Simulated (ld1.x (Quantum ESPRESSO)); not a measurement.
# A TM potential for In, from input to tests

Do these settings give a usable potential? It is generated, then checked for transferability, scattering, ghosts and hardness.

Method: ld1.x (Quantum ESPRESSO) 7.5, PW91, fully relativistic.

## (1) Starting point

The settings as typed:

- element: indium (In, Z = 49)
- type: norm-conserving Troullier–Martins (Kleinman–Bylander form)
- frozen core: [Ar] 3d10
- valence charge: 21
- reference configuration: 4s2 4p6 4d10 5s2 5p0.5 (charge +0.5)
- partial waves: 4p (bound): rc 1.60 bohr; 4d (bound): rc 1.55 bohr; 4s (bound): rc 0.95 bohr
- occupied shells without a wave: 5p, 5s
- local potential: the s channel
- core correction: not asked for

## (2) Generation

Contents of In.in:

```
 &input
   title='In', zed=49., rel=2, dft='PW91', iswitch=3,
   config='[Kr] 4d10 5s2 5p0.5', rel_dist='average',
   nld=5, rlderiv=1.75, eminld=-11.0, emaxld=5.0, deld=0.04
 /
 &inputp
   pseudotype=2, tm=.true., lloc=0,
   nlcc=.false.,
   file_pseudopw='In.UPF', file_wfcaegen='ae.wfc', file_wfcncgen='nc.wfc', file_beta='beta', file_chi='chi'
 /
3
4P  2  1   6.00   0.00  1.60  1.60  0.0
4D  3  2  10.00   0.00  1.55  1.55  0.0
4S  1  0   2.00   0.00  0.95  0.95  0.0
 &test
   configts(1)='4s2 4p6 4d10 5s2 5p0.5'
 /
```

Command:

```bash
$ ld1.x < In.in > In.out
```

The output, In.out (without the banner and most projector matrices):

```text
     Program LD1 v.7.5
     --------------------------- All-electron run ----------------------------

     In
     dirac relativistic calculation

     atomic number is 49.00
     dft =PW91   lsd =0 sic =0 latt =0  beta=0.20 tr2=1.0E-14
     Exchange-correlation= PW91
                           (   1   4   2   2   0   0   0)
     mesh =1241 r(mesh) = 100.30140 a.u. xmin = -7.00 dx = 0.01250
     1 Ry =  13.60569312 eV, c = 137.03599908

     n l j   nl                  e(Ry)          e(Ha)          e(eV)
     Spin orbit split results
     1 0 0.5 1S 1( 2.00)     -2039.1290     -1019.5645    -27743.7639
     2 0 0.5 2S 1( 2.00)      -305.4562      -152.7281     -4155.9428
     2 1 0.5 2P 1( 2.00)      -284.8925      -142.4463     -3876.1603
     2 1 1.5 2P 1( 4.00)      -269.3867      -134.6933     -3665.1921
     3 0 0.5 3S 1( 2.00)       -58.1718       -29.0859      -791.4679
     3 1 0.5 3P 1( 2.00)       -49.8722       -24.9361      -678.5461
     3 1 1.5 3P 1( 4.00)       -47.0716       -23.5358      -640.4421
     4 0 0.5 4S 1( 2.00)        -9.0493        -4.5246      -123.1220
     4 1 0.5 4P 1( 2.00)        -6.3385        -3.1692       -86.2395
     4 1 1.5 4P 1( 4.00)        -5.8486        -2.9243       -79.5746
     3 2 1.5 3D 1( 4.00)       -32.3862       -16.1931      -440.6363
     3 2 2.5 3D 1( 6.00)       -31.8124       -15.9062      -432.8295
     4 2 1.5 4D 1( 4.00)        -1.6670        -0.8335       -22.6801
     4 2 2.5 4D 1( 6.00)        -1.6036        -0.8018       -21.8183
     5 0 0.5 5S 1( 2.00)        -0.8435        -0.4217       -11.4760
     5 1 0.5 5P 1( 0.17)        -0.4129        -0.2065        -5.6180
     5 1 1.5 5P 1( 0.33)        -0.3861        -0.1931        -5.2535
     Averaged results
     1 0     1S 1( 2.00)     -2039.1290     -1019.5645    -27743.7639
     2 0     2S 1( 2.00)      -305.4562      -152.7281     -4155.9428
     2 1     2P 1( 6.00)      -274.5553      -137.2776     -3735.5149
     3 0     3S 1( 2.00)       -58.1718       -29.0859      -791.4679
     3 1     3P 1( 6.00)       -48.0052       -24.0026      -653.1435
     4 0     4S 1( 2.00)        -9.0493        -4.5246      -123.1220
     4 1     4P 1( 6.00)        -6.0119        -3.0060       -81.7962
     3 2     3D 1(10.00)       -32.0419       -16.0209      -435.9522
     4 2     4D 1(10.00)        -1.6290        -0.8145       -22.1630
     5 0     5S 1( 2.00)        -0.8435        -0.4217       -11.4760
     5 1     5P 1( 0.50)        -0.3951        -0.1975        -5.3750

     final scf error:  2.0E-15 reached in  27 iterations

     Etot =  -11768.056759 Ry,   -5884.028379 Ha, -160112.568911 eV

     Ekin =   12365.765145 Ry,    6182.882572 Ha,  168244.805790 eV
     Encl =  -28544.384301 Ry,  -14272.192150 Ha, -388366.133179 eV
     Eh   =    4732.040413 Ry,    2366.020207 Ha,   64382.689710 eV
     Exc  =    -321.478016 Ry,    -160.739008 Ha,   -4373.931232 eV

     normalization and overlap integrals

     s(1S/1S) =  1.000000  <r> =   0.0297  <r2> =    0.0012  r(max) =   0.0192
     s(2S/2S) =  1.000000  <r> =   0.1281  <r2> =    0.0194  r(max) =   0.1090
     s(2P/2P) =  1.000000  <r> =   0.1084  <r2> =    0.0145  r(max) =   0.0838
     s(2P/2P) =  1.000000  <r> =   0.1137  <r2> =    0.0158  r(max) =   0.0881
     s(3S/3S) =  1.000000  <r> =   0.3484  <r2> =    0.1389  r(max) =   0.3153
     s(3P/3P) =  1.000000  <r> =   0.3394  <r2> =    0.1339  r(max) =   0.3037
     s(3P/3P) =  1.000000  <r> =   0.3505  <r2> =    0.1426  r(max) =   0.3114
     s(4S/4S) =  1.000000  <r> =   0.8479  <r2> =    0.8143  r(max) =   0.7658
     s(4P/4P) =  1.000000  <r> =   0.9010  <r2> =    0.9293  r(max) =   0.7951
     s(4P/4P) =  1.000000  <r> =   0.9315  <r2> =    0.9936  r(max) =   0.8255
     s(3D/3D) =  1.000000  <r> =   0.3223  <r2> =    0.1235  r(max) =   0.2581
     s(3D/3D) =  1.000000  <r> =   0.3258  <r2> =    0.1261  r(max) =   0.2581
     s(4D/4D) =  1.000000  <r> =   1.1716  <r2> =    1.6483  r(max) =   0.9237
     s(4D/4D) =  1.000000  <r> =   1.1885  <r2> =    1.6978  r(max) =   0.9354
     s(5S/5S) =  1.000000  <r> =   2.5407  <r2> =    7.3787  r(max) =   2.1344
     s(5P/5P) =  1.000000  <r> =   3.3290  <r2> =   12.9279  r(max) =   2.6397
     s(5P/5P) =  1.000000  <r> =   3.4741  <r2> =   14.0729  r(max) =   2.7751

     ------------------------ End of All-electron run ------------------------

     --------------------- Generating NC pseudopotential ---------------------

      Generating local pot.: lloc=0, matching radius rcloc =   0.9500

     Fully relativistic calculation: |psi|^2

     Wfc 4P LC norm =  0.99954379 SC norm =  0.00045595 missing  0.00000026

     Wfc 4P LC norm =  0.99956859 SC norm =  0.00043039 missing  0.00000102

     Wfc 4D LC norm =  0.99971747 SC norm =  0.00028242 missing  0.00000011

     Wfc 4D LC norm =  0.99972427 SC norm =  0.00026962 missing  0.00000611

      Wfc   4P  rcut= 1.581  Using Troullier-Martins method

      Wfc   4P  rcut= 1.581  Using Troullier-Martins method

      Wfc   4D  rcut= 1.542  Using Troullier-Martins method

      Wfc   4D  rcut= 1.542  Using Troullier-Martins method

     ------------------- End of pseudopotential generation -------------------

     [... the all-electron block is printed once more ...]


     Computing logarithmic derivative in   1.75848
     Message from routine run_pseudo:
     Warning: convergence not achieved
     Computing logarithmic derivative in   1.75848
     Computing the partial wave expansion
       no projector for channel:   0
     R is outside the sphere for l=    1 j= 0.50
     R is outside the sphere for l=    1 j= 1.50
     R is outside the sphere for l=    2 j= 1.50
     R is outside the sphere for l=    2 j= 2.50

     ---------------------- Testing the pseudopotential ----------------------

     In
     dirac relativistic calculation

     atomic number is 49.00   valence charge is 21.00
     dft =PW91   lsd =0 sic =0 latt =0  beta=0.20 tr2=1.0E-14
     mesh =1241 r(mesh) = 100.30140 xmin = -7.00 dx = 0.01250

     n l  j  nl             e AE (Ry)       e PS (Ry)    De AE-PS (Ry)
     1 0 0.5 4S   1( 2.00)       -9.04930       -9.04946        0.00016
     2 1 0.5 4P   1( 2.00)       -6.33849       -6.33849       -0.00000
     2 1 1.5 4P   1( 4.00)       -5.84862       -5.84862        0.00000
     3 2 1.5 4D   1( 4.00)       -1.66696       -1.66696       -0.00000
     3 2 2.5 4D   1( 6.00)       -1.60361       -1.60363        0.00002
     2 0 0.5 5S   1( 2.00)       -0.84347       -0.85918        0.01571  !
     3 1 0.5 5P   1( 0.17)       -0.41292       -0.42666        0.01374  !
     3 1 1.5 5P   1( 0.33)       -0.38613       -0.41604        0.02992  !

     eps = 1.5E-11  iter =201

     Etot =  -11768.056759 Ry,   -5884.028379 Ha, -160112.568911 eV
     Etotps =  -380.493955 Ry,    -190.246978 Ha,   -5176.883992 eV

     Ekin =     139.065784 Ry,      69.532892 Ha,    1892.086383 eV
     Encl =    -788.029953 Ry,    -394.014976 Ha,  -10721.693712 eV
     Ehrt =     318.071911 Ry,     159.035955 Ha,    4327.588812 eV
     Ecxc =     -32.929038 Ry,     -16.464519 Ha,    -448.022390 eV
     Epseu=     -16.672659 Ry,      -8.336330 Ha,    -226.843085 eV

     ---------------------- End of pseudopotential test ----------------------
```

Wall time 7.9 s (1 thread, shared host). (Generation and the later configuration tests together.)

[end of part 1 of 2]
